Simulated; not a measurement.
# Tm2Ta: one candidate of a structure search, part 2 of 3

The task: take a trial cell of Tm2Ta to zero force and stress.

DFT PBE, scalar-relativistic, plane waves, PAW; 4f electrons in the core of a trivalent norm-conserving potential. The steps go on from the part before.

## Step 3: A loose first relaxation

File input.yaml:

```yaml
crystal:
  lattice:
    - [0.0, 3.2351196, 3.2351196]
    - [3.2351196, 0.0, 3.2351196]
    - [3.2351196, 3.2351196, 0.0]
  atoms:
    - { symbol: Tm, position: [0.0, 0.0, 0.0] }
    - { symbol: Tm, position: [0.25, 0.25, 0.25] }
    - { symbol: Ta, position: [0.75, 0.75, 0.75] }
basis:
  ecutwfc: 690
kpoints:
  mp_grid: { grid: [6, 6, 6] }
hamiltonian:
  xc: pbe
  pseudopotentials:
    kind: paw
    paw: { Tm: "pseudopotentials/pbe/nc/lanthanide_3plus/Tm.nc.paw" }
scf:
  occupations: { method: gaussian, width: 0.1 }
  lower_state_search: "off"
output:
  forces: true
  stress: true
  eigenvalues: true
relax:
  adjacent_minimum: "off"
  f_tol: 0.04
  max_steps: 70
  cell: { stress_tol: 0.4 }
```

Run with:

```console
$ dft run input.yaml --threads 1 --pin off --max-ram 2560MiB --backend cpu --events-out ev --progress --plain --runs-dir out
```

The log of the run:

```text
Warning: RAYON_NUM_THREADS=1 ignored (pool sized by the plan → 1); use --threads N
Tm: read from a norm-conserving record beside PAW files; such a site has no one-centre terms, and under a hybrid no exact exchange with its core (scaled_semilocal), whatever hamiltonian.pseudopotentials.frozen_core_exchange says
Engine: dft, aarch64-unknown-linux-gnu
Pseudopotentials: kind: paw
Pseudopotential: Tm, nc, valence charge 11, recommended cutoff 680.284656 eV (normal), <dir>
Pseudopotential: Ta, paw, valence charge 13, recommended cutoff 420 eV (normal), Ta.paw
Functional definition: PBE
  parameter kappa = 0.804
  parameter beta = 0.06672455060314922
  exchange = pbe_x(kappa = kappa, mu = beta*pi^2/3)
  correlation = pbe_c(beta = beta)
Crystal: 3 atoms, lattice volume = 67.718 Å³
Basis set: ecut = 690 eV, 2741 PW (Γ), exchange–correlation on 80×80×80 points (8 copies of the dense FFT grid, shifted against one another)
Bands: 22, of which v1, the nominal top of the filled ones, is band 18 counted from 1 (17 counted from 0)
Symmetry: 24 space group operations
Space group: F-43m (ITA 216), of the structure as read, at distance tolerance 4.1e-5 Å
k-points: 16 of 216 (time reversal used)
Non-local potential: Tm, projectors of the file, l = 0: 2, l = 1: 2, l = 2: 2, l = 3: 1
Non-local potential: Ta, projectors of the file, l = 0: 3, l = 1: 2, l = 2: 2, l = 3: 1
PAW form: soft (Blöchl's): semilocal exchange-correlation on the pseudo side does not see the compensation charge
PAW one-centre angular grid: Ta, 590 points (default); XC on 64 Gauss nodes
Initial density: superposition of atomic densities (chi_scale 0.1, normalization cell, long waves kept (reshape's long-wave potential 0.00 eV rms))
Initial wavefunctions: pseudopotential atomic-orbital guess
Functional: x = pbe(κ = 0.804, μ = 0.2195149727645171), c = pbe(β = 0.06672455060314922)
SCF iter   1: F=—  HF=-12423.840197 eV  |F-HF|=—  |Δ(HF+E_count)|=         —  Δρ=4.20e-2  dr2=2.61e0  ethr=3.10e-3  ⟨swp⟩=4.6  Hψ=1543  notcnv=0
preconditioner: auto → Kerker (q_TF=auto, 2.444 Å⁻¹)  [metal: Δε(μ)=0.022 eV  Ē_g=3.083 eV  σ=0.100 eV  W_gap=0.13  n_scr=14 (ndim 8)  ℏωp=15.0 eV  f_vac=0.000  D(μ)=5.89/eV (n_scr^D=64)]
SCF iter   2: F=—  HF=-12423.364423 eV  |F-HF|=—  |Δ(HF+E_count)|=   4.76e-1  Δρ=1.52e-2  dr2=2.52e-1  ethr=3.10e-3  ⟨swp⟩=2.9  Hψ=641  notcnv=0
SCF iter   3: F=—  HF=-12423.331297 eV  |F-HF|=—  |Δ(HF+E_count)|=   3.31e-2  Δρ=8.01e-3  dr2=7.49e-2  ethr=7.21e-4  ⟨swp⟩=1.9  Hψ=402  notcnv=0
SCF iter   4: F=—  HF=-12423.315763 eV  |F-HF|=—  |Δ(HF+E_count)|=   1.55e-2  Δρ=1.77e-3  dr2=4.35e-3  ethr=2.14e-4  ⟨swp⟩=2.0  Hψ=454  notcnv=0
SCF iter   5: F=—  HF=-12423.315375 eV  |F-HF|=—  |Δ(HF+E_count)|=   3.88e-4  Δρ=7.04e-4  dr2=7.30e-4  ethr=1.24e-5  ⟨swp⟩=2.0  Hψ=444  notcnv=0
SCF iter   6: F=—  HF=-12423.315305 eV  |F-HF|=—  |Δ(HF+E_count)|=   6.97e-5  Δρ=1.69e-4  dr2=2.54e-5  ethr=2.08e-6  ⟨swp⟩=2.0  Hψ=443  notcnv=0
SCF iter   7: F=—  HF=-12423.315314 eV  |F-HF|=—  |Δ(HF+E_count)|=   8.17e-6  Δρ=3.19e-5  dr2=7.42e-7  ethr=7.27e-8  ⟨swp⟩=2.0  Hψ=442  notcnv=0
SCF iter   8: F=-12423.315314 eV  HF=-12423.315314 eV  |F-HF|=6.15e-9  |Δ(HF+E_count)|=   6.92e-7  Δρ=4.83e-6  dr2=1.93e-8  ethr=2.86e-10  ⟨swp⟩=6.9  Hψ=1667  notcnv=0
SCF 1 converged in 8 iterations: F = -12423.315314 eV  dr2 = 1.93e-8
relax step   1: F+E_penalty+E_count = -12423.31531423 eV  Δ(F+E_penalty+E_count) = +0.000e0 eV  max|allowed force component| = 1.665e-16 eV/Å  Δτ_max = 0.0000 Å  P = +17.407 GPa  Ω = 67.718 Å³  (8 SCF iters, dr2 threshold 1.00e-7 eV, accepted)
Crystal: 3 atoms, lattice volume = 77.984 Å³
Basis set: ecut = 690 eV, 3143 PW (Γ), exchange–correlation on 80×80×80 points (8 copies of the dense FFT grid, shifted against one another)
Initial density: handed on by an earlier stage of this run
Initial wavefunctions: those handed on with the density
iter 1 solved again at ethr=2.92e-4 eV; its pass at ethr=3.10e-3 eV (dr2=1.02e-1 eV) is discarded
SCF iter   1: F=—  HF=-12423.985683 eV  |F-HF|=—  |Δ(HF+E_count)|=         —  Δρ=7.70e-3  dr2=1.04e-1  ethr=2.92e-4  ⟨swp⟩=1.0  Hψ=2279  notcnv=0
preconditioner: auto → Kerker (q_TF=auto, 2.387 Å⁻¹)  [metal: Δε(μ)=0.006 eV  Ē_g=2.736 eV  σ=0.100 eV  W_gap=0.03  n_scr=14 (ndim 8)  ℏωp=13.9 eV  f_vac=0.000  D(μ)=4.95/eV (n_scr^D=58)]
SCF iter   2: F=—  HF=-12423.970050 eV  |F-HF|=—  |Δ(HF+E_count)|=   1.56e-2  Δρ=4.05e-3  dr2=2.69e-2  ethr=2.92e-4  ⟨swp⟩=2.0  Hψ=425  notcnv=0
SCF iter   3: F=—  HF=-12423.964733 eV  |F-HF|=—  |Δ(HF+E_count)|=   5.32e-3  Δρ=2.10e-3  dr2=9.70e-3  ethr=7.69e-5  ⟨swp⟩=1.6  Hψ=363  notcnv=0
SCF iter   4: F=—  HF=-12423.962172 eV  |F-HF|=—  |Δ(HF+E_count)|=   2.56e-3  Δρ=6.26e-4  dr2=6.31e-4  ethr=2.77e-5  ⟨swp⟩=2.0  Hψ=443  notcnv=0
SCF iter   5: F=—  HF=-12423.962159 eV  |F-HF|=—  |Δ(HF+E_count)|=   1.35e-5  Δρ=1.44e-4  dr2=1.53e-5  ethr=1.80e-6  ⟨swp⟩=2.0  Hψ=445  notcnv=0
SCF iter   6: F=—  HF=-12423.962173 eV  |F-HF|=—  |Δ(HF+E_count)|=   1.43e-5  Δρ=3.95e-5  dr2=2.29e-6  ethr=4.37e-8  ⟨swp⟩=2.0  Hψ=447  notcnv=0
SCF iter   7: F=-12423.962174 eV  HF=-12423.962174 eV  |F-HF|=5.03e-9  |Δ(HF+E_count)|=   8.66e-7  Δρ=6.09e-6  dr2=3.75e-8  ethr=8.57e-10  ⟨swp⟩=4.2  Hψ=1581  notcnv=0
SCF 2 converged in 7 iterations: F = -12423.962174 eV  dr2 = 3.75e-8
relax step   2: F+E_penalty+E_count = -12423.96217414 eV  Δ(F+E_penalty+E_count) = -6.469e-1 eV  max|allowed force component| = 7.710e-17 eV/Å  Δτ_max = 0.0000 Å  P = +4.544 GPa  Ω = 77.984 Å³  energy of the carried Pulay correction = -1.800e-2 eV  (7 SCF iters, dr2 threshold 3.00e-7 eV, accepted)
Crystal: 3 atoms, lattice volume = 82.389 Å³
Basis set: ecut = 690 eV, 3383 PW (Γ), exchange–correlation on 80×80×80 points (8 copies of the dense FFT grid, shifted against one another)
iter 1 solved again at ethr=4.96e-5 eV; its pass at ethr=3.10e-3 eV (dr2=1.74e-2 eV) is discarded
SCF iter   1: F=—  HF=-12424.030899 eV  |F-HF|=—  |Δ(HF+E_count)|=         —  Δρ=2.88e-3  dr2=1.74e-2  ethr=4.96e-5  ⟨swp⟩=1.0  Hψ=2213  notcnv=0
preconditioner: auto → Kerker (q_TF=auto, 2.366 Å⁻¹)  [metal: Δε(μ)=0.090 eV  Ē_g=2.610 eV  σ=0.100 eV  W_gap=0.40  n_scr=14 (ndim 8)  ℏωp=13.6 eV  f_vac=0.000  D(μ)=6.02/eV (n_scr^D=58)]
SCF iter   2: F=—  HF=-12424.028387 eV  |F-HF|=—  |Δ(HF+E_count)|=   2.51e-3  Δρ=1.41e-3  dr2=3.67e-3  ethr=4.96e-5  ⟨swp⟩=2.0  Hψ=426  notcnv=0
SCF iter   3: F=—  HF=-12424.027739 eV  |F-HF|=—  |Δ(HF+E_count)|=   6.48e-4  Δρ=7.90e-4  dr2=1.44e-3  ethr=1.05e-5  ⟨swp⟩=1.1  Hψ=354  notcnv=0
SCF iter   4: F=—  HF=-12424.027335 eV  |F-HF|=—  |Δ(HF+E_count)|=   4.04e-4  Δρ=2.24e-4  dr2=9.10e-5  ethr=4.12e-6  ⟨swp⟩=2.0  Hψ=443  notcnv=0
SCF iter   5: F=—  HF=-12424.027329 eV  |F-HF|=—  |Δ(HF+E_count)|=   6.33e-6  Δρ=5.43e-5  dr2=2.33e-6  ethr=2.60e-7  ⟨swp⟩=2.0  Hψ=446  notcnv=0
SCF iter   6: F=—  HF=-12424.027330 eV  |F-HF|=—  |Δ(HF+E_count)|=   1.71e-6  Δρ=1.59e-5  dr2=3.62e-7  ethr=8.57e-10  ⟨swp⟩=7.2  Hψ=1688  notcnv=0
SCF iter   7: F=-12424.027331 eV  HF=-12424.027331 eV  |F-HF|=3.41e-9  |Δ(HF+E_count)|=   2.18e-7  Δρ=2.52e-6  dr2=5.35e-9  ethr=8.57e-10  ⟨swp⟩=4.2  Hψ=1094  notcnv=0
SCF 3 converged in 7 iterations: F = -12424.027331 eV  dr2 = 5.35e-9
relax step   3: F+E_penalty+E_count = -12424.02733068 eV  Δ(F+E_penalty+E_count) = -6.516e-2 eV  max|allowed force component| = 6.014e-17 eV/Å  Δτ_max = 0.0000 Å  P = +0.838 GPa  Ω = 82.389 Å³  energy of the carried Pulay correction = -2.497e-2 eV  (7 SCF iters, dr2 threshold 3.00e-7 eV, accepted)
Crystal: 3 atoms, lattice volume = 83.454 Å³
Basis set: ecut = 690 eV, 3479 PW (Γ), exchange–correlation on 80×80×80 points (8 copies of the dense FFT grid, shifted against one another)
iter 1 solved again at ethr=3.16e-6 eV; its pass at ethr=3.10e-3 eV (dr2=1.11e-3 eV) is discarded
SCF iter   1: F=—  HF=-12424.028848 eV  |F-HF|=—  |Δ(HF+E_count)|=         —  Δρ=6.80e-4  dr2=1.02e-3  ethr=3.16e-6  ⟨swp⟩=2.0  Hψ=1972  notcnv=0
preconditioner: auto → Kerker (q_TF=auto, 2.360 Å⁻¹)  [metal: Δε(μ)=0.011 eV  Ē_g=2.581 eV  σ=0.100 eV  W_gap=0.06  n_scr=14 (ndim 8)  ℏωp=13.5 eV  f_vac=0.000  D(μ)=6.17/eV (n_scr^D=64)]
SCF iter   2: F=—  HF=-12424.028701 eV  |F-HF|=—  |Δ(HF+E_count)|=   1.47e-4  Δρ=3.21e-4  dr2=1.97e-4  ethr=2.91e-6  ⟨swp⟩=2.0  Hψ=428  notcnv=0
SCF iter   3: F=—  HF=-12424.028668 eV  |F-HF|=—  |Δ(HF+E_count)|=   3.31e-5  Δρ=1.84e-4  dr2=7.89e-5  ethr=5.64e-7  ⟨swp⟩=1.2  Hψ=356  notcnv=0
SCF iter   4: F=—  HF=-12424.028645 eV  |F-HF|=—  |Δ(HF+E_count)|=   2.29e-5  Δρ=5.21e-5  dr2=5.42e-6  ethr=2.25e-7  ⟨swp⟩=2.0  Hψ=443  notcnv=0
SCF iter   5: F=—  HF=-12424.028645 eV  |F-HF|=—  |Δ(HF+E_count)|=   4.02e-7  Δρ=1.72e-5  dr2=3.78e-7  ethr=1.55e-8  ⟨swp⟩=2.0  Hψ=446  notcnv=0
SCF iter   6: F=-12424.028645 eV  HF=-12424.028645 eV  |F-HF|=6.96e-9  |Δ(HF+E_count)|=   6.26e-8  Δρ=4.43e-6  dr2=3.39e-8  ethr=8.57e-10  ⟨swp⟩=4.5  Hψ=1193  notcnv=0
SCF 4 converged in 6 iterations: F = -12424.028645 eV  dr2 = 3.39e-8
relax step   4: F+E_penalty+E_count = -12424.02864465 eV  Δ(F+E_penalty+E_count) = -1.314e-3 eV  max|allowed force component| = 5.860e-17 eV/Å  Δτ_max = 0.0000 Å  P = +0.053 GPa  Ω = 83.454 Å³  energy of the carried Pulay correction = -2.660e-2 eV  (6 SCF iters, dr2 threshold 3.00e-7 eV, accepted)
Basis set: ecut = 690 eV, 3479 PW (Γ), exchange–correlation on 90×90×90 points (8 copies of the dense FFT grid, shifted against one another)
Initial wavefunctions: pseudopotential atomic-orbital guess (no wavefunctions were taken with the density)
iter 1 solved again at ethr=3.72e-7 eV; its pass at ethr=3.10e-3 eV (dr2=1.30e-4 eV) is discarded
SCF iter   1: F=—  HF=-12424.099860 eV  |F-HF|=—  |Δ(HF+E_count)|=         —  Δρ=1.43e-3  dr2=1.16e-4  ethr=3.72e-7  ⟨swp⟩=2.9  Hψ=2384  notcnv=0
preconditioner: auto → Kerker (q_TF=auto, 2.360 Å⁻¹)  [metal: Δε(μ)=0.014 eV  Ē_g=2.580 eV  σ=0.100 eV  W_gap=0.08  n_scr=14 (ndim 8)  ℏωp=13.5 eV  f_vac=0.000  D(μ)=6.14/eV (n_scr^D=64)]
SCF iter   2: F=—  HF=-12424.100197 eV  |F-HF|=—  |Δ(HF+E_count)|=   3.37e-4  Δρ=7.45e-4  dr2=3.13e-5  ethr=3.31e-7  ⟨swp⟩=1.0  Hψ=352  notcnv=0
SCF iter   3: F=—  HF=-12424.100317 eV  |F-HF|=—  |Δ(HF+E_count)|=   1.21e-4  Δρ=1.91e-5  dr2=4.44e-7  ethr=8.95e-8  ⟨swp⟩=2.0  Hψ=524  notcnv=0
SCF iter   4: F=—  HF=-12424.100400 eV  |F-HF|=—  |Δ(HF+E_count)|=   8.29e-5  Δρ=9.04e-6  dr2=4.92e-8  ethr=1.27e-9  ⟨swp⟩=2.0  Hψ=621  notcnv=0
SCF iter   5: F=—  HF=-12424.100400 eV  |F-HF|=—  |Δ(HF+E_count)|=   6.26e-9  Δρ=2.01e-6  dr2=4.35e-9  ethr=1.41e-10  ⟨swp⟩=2.0  Hψ=622  notcnv=0
SCF iter   6: F=-12424.100400 eV  HF=-12424.100400 eV  |F-HF|=2.62e-10  |Δ(HF+E_count)|=  7.31e-10  Δρ=7.09e-7  dr2=8.97e-10  ethr=5.49e-12  ⟨swp⟩=4.2  Hψ=1116  notcnv=0
SCF 5 converged in 6 iterations: F = -12424.100400 eV  dr2 = 8.97e-10
relax step   5: F+E_penalty+E_count = -12424.10040009 eV  Δ(F+E_penalty+E_count) = -7.176e-2 eV  max|allowed force component| = 4.472e-17 eV/Å  Δτ_max = 0.0000 Å  P = +1.080 GPa  Ω = 83.454 Å³  stress off target by 1.08e0 GPa  SCF on the basis re-selected at this cell (its energy is not comparable with the rows above)  (6 SCF iters)
basis re-selected at this cell: Δ(F+E_penalty+E_count) = -7.176e-2 eV, ΔP = +1.026 GPa vs the last step (what re-selecting the basis moved, of the pressure what is left beyond the Pulay correction that the steps carried, after the strain that the cell walked since its last selection, with what the two solves' SCF thresholds leave and, on support functions, any second-order correction that the steps lacked; it is no measure of the basis error at this ecutwfc). The dense FFT grid was sized anew with the basis: this SCF ran on 45×45×45 points, the steps before it on 40×40×40, so part of this shift can come from that change (see relax.cell in the input reference). This SCF's stress stands 1.08e0 GPa from its target on what of the cell is left free (relax.cell.stress_tol is 4.00e-1 GPa) and its largest allowed force component is 4.47e-17 eV/Å (relax.f_tol is 4.00e-2 eV/Å): not within both, so this SCF does not close the relaxation
Crystal: 3 atoms, lattice volume = 84.983 Å³
iter 1 solved again at ethr=6.20e-6 eV; its pass at ethr=3.10e-3 eV (dr2=2.17e-3 eV) is discarded
SCF iter   1: F=—  HF=-12424.104036 eV  |F-HF|=—  |Δ(HF+E_count)|=         —  Δρ=9.68e-4  dr2=2.15e-3  ethr=6.20e-6  ⟨swp⟩=1.3  Hψ=1975  notcnv=0
preconditioner: auto → Kerker (q_TF=auto, 2.353 Å⁻¹)  [metal: Δε(μ)=0.012 eV  Ē_g=2.544 eV  σ=0.100 eV  W_gap=0.07  n_scr=14 (ndim 8)  ℏωp=13.4 eV  f_vac=0.000  D(μ)=6.45/eV (n_scr^D=64)]
SCF iter   2: F=—  HF=-12424.103731 eV  |F-HF|=—  |Δ(HF+E_count)|=   3.05e-4  Δρ=4.51e-4  dr2=4.02e-4  ethr=6.15e-6  ⟨swp⟩=2.0  Hψ=428  notcnv=0
SCF iter   3: F=—  HF=-12424.103660 eV  |F-HF|=—  |Δ(HF+E_count)|=   7.08e-5  Δρ=2.63e-4  dr2=1.65e-4  ethr=1.15e-6  ⟨swp⟩=1.1  Hψ=354  notcnv=0
SCF iter   4: F=—  HF=-12424.103699 eV  |F-HF|=—  |Δ(HF+E_count)|=   3.93e-5  Δρ=7.32e-5  dr2=1.09e-5  ethr=4.70e-7  ⟨swp⟩=2.0  Hψ=443  notcnv=0
SCF iter   5: F=—  HF=-12424.103698 eV  |F-HF|=—  |Δ(HF+E_count)|=   7.89e-7  Δρ=2.22e-5  dr2=5.62e-7  ethr=3.10e-8  ⟨swp⟩=2.0  Hψ=447  notcnv=0
SCF iter   6: F=-12424.103699 eV  HF=-12424.103699 eV  |F-HF|=1.16e-9  |Δ(HF+E_count)|=   1.71e-7  Δρ=6.15e-6  dr2=6.21e-8  ethr=8.57e-10  ⟨swp⟩=5.9  Hψ=1377  notcnv=0
SCF 6 converged in 6 iterations: F = -12424.103699 eV  dr2 = 6.21e-8
relax step   6: F+E_penalty+E_count = -12424.10369865 eV  Δ(F+E_penalty+E_count) = -3.299e-3 eV  max|allowed force component| = 6.014e-17 eV/Å  Δτ_max = 0.0000 Å  P = +0.139 GPa  Ω = 84.983 Å³  energy of the carried Pulay correction = -2.457e-3 eV  (6 SCF iters, dr2 threshold 3.00e-7 eV, accepted)
iter 1 solved again at ethr=8.87e-8 eV; its pass at ethr=3.10e-3 eV (dr2=3.10e-5 eV) is discarded
SCF iter   1: F=—  HF=-12424.106195 eV  |F-HF|=—  |Δ(HF+E_count)|=         —  Δρ=9.29e-5  dr2=4.08e-7  ethr=8.87e-8  ⟨swp⟩=3.4  Hψ=2540  notcnv=0
preconditioner: auto → Kerker (q_TF=auto, 2.353 Å⁻¹)  [metal: Δε(μ)=0.016 eV  Ē_g=2.543 eV  σ=0.100 eV  W_gap=0.09  n_scr=14 (ndim 8)  ℏωp=13.4 eV  f_vac=0.000  D(μ)=6.41/eV (n_scr^D=64)]
SCF iter   2: F=—  HF=-12424.106300 eV  |F-HF|=—  |Δ(HF+E_count)|=   1.05e-4  Δρ=4.80e-5  dr2=1.10e-7  ethr=1.17e-9  ⟨swp⟩=2.2  Hψ=512  notcnv=0
SCF iter   3: F=—  HF=-12424.106306 eV  |F-HF|=—  |Δ(HF+E_count)|=   5.57e-6  Δρ=3.51e-6  dr2=1.91e-8  ethr=3.14e-10  ⟨swp⟩=2.0  Hψ=542  notcnv=0
SCF iter   4: F=—  HF=-12424.106306 eV  |F-HF|=—  |Δ(HF+E_count)|=   1.23e-9  Δρ=1.44e-6  dr2=2.31e-9  ethr=5.45e-11  ⟨swp⟩=2.0  Hψ=428  notcnv=0
SCF iter   5: F=-12424.106306 eV  HF=-12424.106306 eV  |F-HF|=1.09e-11  |Δ(HF+E_count)|=   4.57e-9  Δρ=3.13e-7  dr2=1.42e-10  ethr=5.49e-12  ⟨swp⟩=4.9  Hψ=1226  notcnv=0
SCF 7 converged in 5 iterations: F = -12424.106306 eV  dr2 = 1.42e-10
relax step   7: F+E_penalty+E_count = -12424.10630557 eV  Δ(F+E_penalty+E_count) = -2.607e-3 eV  max|allowed force component| = 5.397e-17 eV/Å  Δτ_max = 0.0000 Å  P = +0.148 GPa  Ω = 84.983 Å³  stress off target by 1.48e-1 GPa  SCF on the basis re-selected at this cell (its energy is not comparable with the rows above)  (5 SCF iters)
basis re-selected at this cell: Δ(F+E_penalty+E_count) = -2.607e-3 eV, ΔP = +0.008 GPa vs the last step (what re-selecting the basis moved, of the pressure what is left beyond the Pulay correction that the steps carried, after the strain that the cell walked since its last selection, with what the two solves' SCF thresholds leave and, on support functions, any second-order correction that the steps lacked; it is no measure of the basis error at this ecutwfc). This SCF's stress stands 1.48e-1 GPa from its target on what of the cell is left free (relax.cell.stress_tol is 4.00e-1 GPa) and its largest allowed force component is 5.40e-17 eV/Å (relax.f_tol is 4.00e-2 eV/Å): within both
SCF converged after 5 iterations
Free energy (F): -12424.106306 eV
Harris-Foulkes:  -12424.106306 eV  (|F-HF|=1.09e-11)
Internal energy: -12424.074252 eV  (E = F + TS)
E sigma→0 (E₀):  -12424.090279 eV
Entropy (-TS):   -0.032053 eV (-10.684 meV/atom)
Fermi energy:    10.626689 eV
--- Per-component energies (eV) ---
  E_band       = -494.796727
  E_kinetic    = 989.839522
  E_local      = -2160.296455  (includes V_loc(G=0)·N_el)
  E_nonlocal   = -20.345603
  E_hartree    = 715.052552
  E_xc         = -850.328455
  E_vxc        = -622.738310  (∫ρ·V_xc dr)
  E_paw        = -8395.670894  (= ΣΔE_a)
  E_vpaw       = -111.361210  (= ΣTr[D̂ρ^β])
  E_aug_tail   = 0.000001  (compensation charges beyond the density's cutoff)
  E_ewald      = -2702.324922
  E_smearing   = -0.032053  (= −TS)
  E_closure    = -0.000000  (closes the sum)
  Σ components = -12424.106306   (vs F -12424.106306, Δ=0.00e0)
--- Forces (eV/Å), atoms counted from 1 ---
  atom   1  Tm    -0.00000000     0.00000000    -0.00000000
  atom   2  Tm     0.00000000     0.00000000    -0.00000000
  atom   3  Ta    -0.00000000     0.00000000     0.00000000
  max |Σ_I F_I| component: 1.06e-16 eV/Å
--- Stress (GPa, compression-positive) ---
        0.147571       0.000000       0.000000
        0.000000       0.147571       0.000000
        0.000000       0.000000       0.147571
  P = ⅓ Tr σ = 0.1476 GPa (1.476 kbar)
--- Band table (eV; the first three rows and the last of 16) ---
  k-point 0: bands = ["-57.2564", "-41.8566", "-41.0781", "-23.7340", "-23.7340", "-23.7340", "-14.7862", "-14.7862", "-14.7862", "-13.9566", "-13.9566", "-13.9566", "4.9651", "9.0344", "9.0344", "10.2865", "10.2865", "10.2865", "11.5524", "11.5524", "11.5524", "14.8097"]
  k-point 1: bands = ["-57.2564", "-41.8552", "-41.0797", "-23.7342", "-23.7342", "-23.7340", "-14.7976", "-14.7976", "-14.7861", "-13.9607", "-13.9441", "-13.9441", "5.3336", "9.1994", "9.1994", "10.0311", "10.3887", "10.3887", "11.1832", "11.4618", "11.4618", "14.0092"]
  k-point 2: bands = ["-57.2564", "-41.8524", "-41.0830", "-23.7347", "-23.7347", "-23.7340", "-14.8193", "-14.8193", "-14.7887", "-13.9649", "-13.9197", "-13.9197", "6.3257", "9.5002", "9.6396", "9.6396", "10.2129", "10.5372", "10.5372", "11.3444", "11.3444", "13.0340"]
  k-point 15: bands = ["-57.2563", "-41.8491", "-41.0868", "-23.7374", "-23.7365", "-23.7320", "-14.8785", "-14.8734", "-14.6917", "-14.0616", "-13.8635", "-13.8571", "7.9660", "8.6022", "8.7789", "9.1617", "10.4228", "10.9420", "11.1416", "11.6431", "11.8274", "12.7428"]
--- Relaxed structure (5 steps of the walk, 5 accepted, 2 SCFs on fresh bases) ---
  F+E_penalty+E_count = -12424.10630557 eV   max|allowed force component| = 5.397e-17 eV/Å   (the final SCF, on the basis selected at the relaxed cell)
  cell:  # Å, volume = 84.9826 Å³
    - [-3.407215479349117e-33, 3.4895280558571646, 3.4895280558571646]
    - [3.4895280558571646, -2.3914836026612433e-33, 3.4895280558571646]
    - [3.4895280558571646, 3.4895280558571646, -5.0619560048063046e-34]
  atoms:
    - { symbol: Tm, position: [-2.415850142515653e-33, 2.505458137277512e-33, 2.1496100104435092e-33] }
    - { symbol: Tm, position: [0.25000000000000006, 0.25000000000000006, 0.25000000000000006] }
    - { symbol: Ta, position: [0.75, 0.75, 0.75] }
```

It took 38 s on 1 thread of Arm Neoverse V1, shared host; peak memory 0.36 GiB.

Relaxation path:

```csv
step,energy from step 1 (eV/cell),largest force component (eV/Å),pressure (GPa),volume (Å³)
1,0.0000,0.0000,17.41,67.72
2,-0.6469,0.0000,4.54,77.98
3,-0.7120,0.0000,0.84,82.39
4,-0.7133,0.0000,0.05,83.45
5,-0.7851,0.0000,1.08,83.45
6,-0.7884,0.0000,0.14,84.98
7,-0.7910,0.0000,0.15,84.98
```

Step 1 is the start. Steps 5, 7 each repeat the geometry before them on a plane-wave basis chosen anew, so the energy can jump there without any move.

Lengths and angles in the start's conventional setting:

|  | before | after | change |
| --- | --- | --- | --- |
| a (Å) | 6.470 | 6.979 | +7.9 % |
| b (Å) | 6.470 | 6.979 | +7.9 % |
| c (Å) | 6.470 | 6.979 | +7.9 % |
| volume (Å³/atom) | 22.57 | 28.33 | +25.5 % |
| shortest distance (Å) | 2.802 | 3.022 | +7.9 % |
| space group (0.01 Å) | F-43m | F-43m | same |

The run keeps the 24 symmetry operations of the start, so it could not have lowered the symmetry.

(Continued in part 3 of 3.)
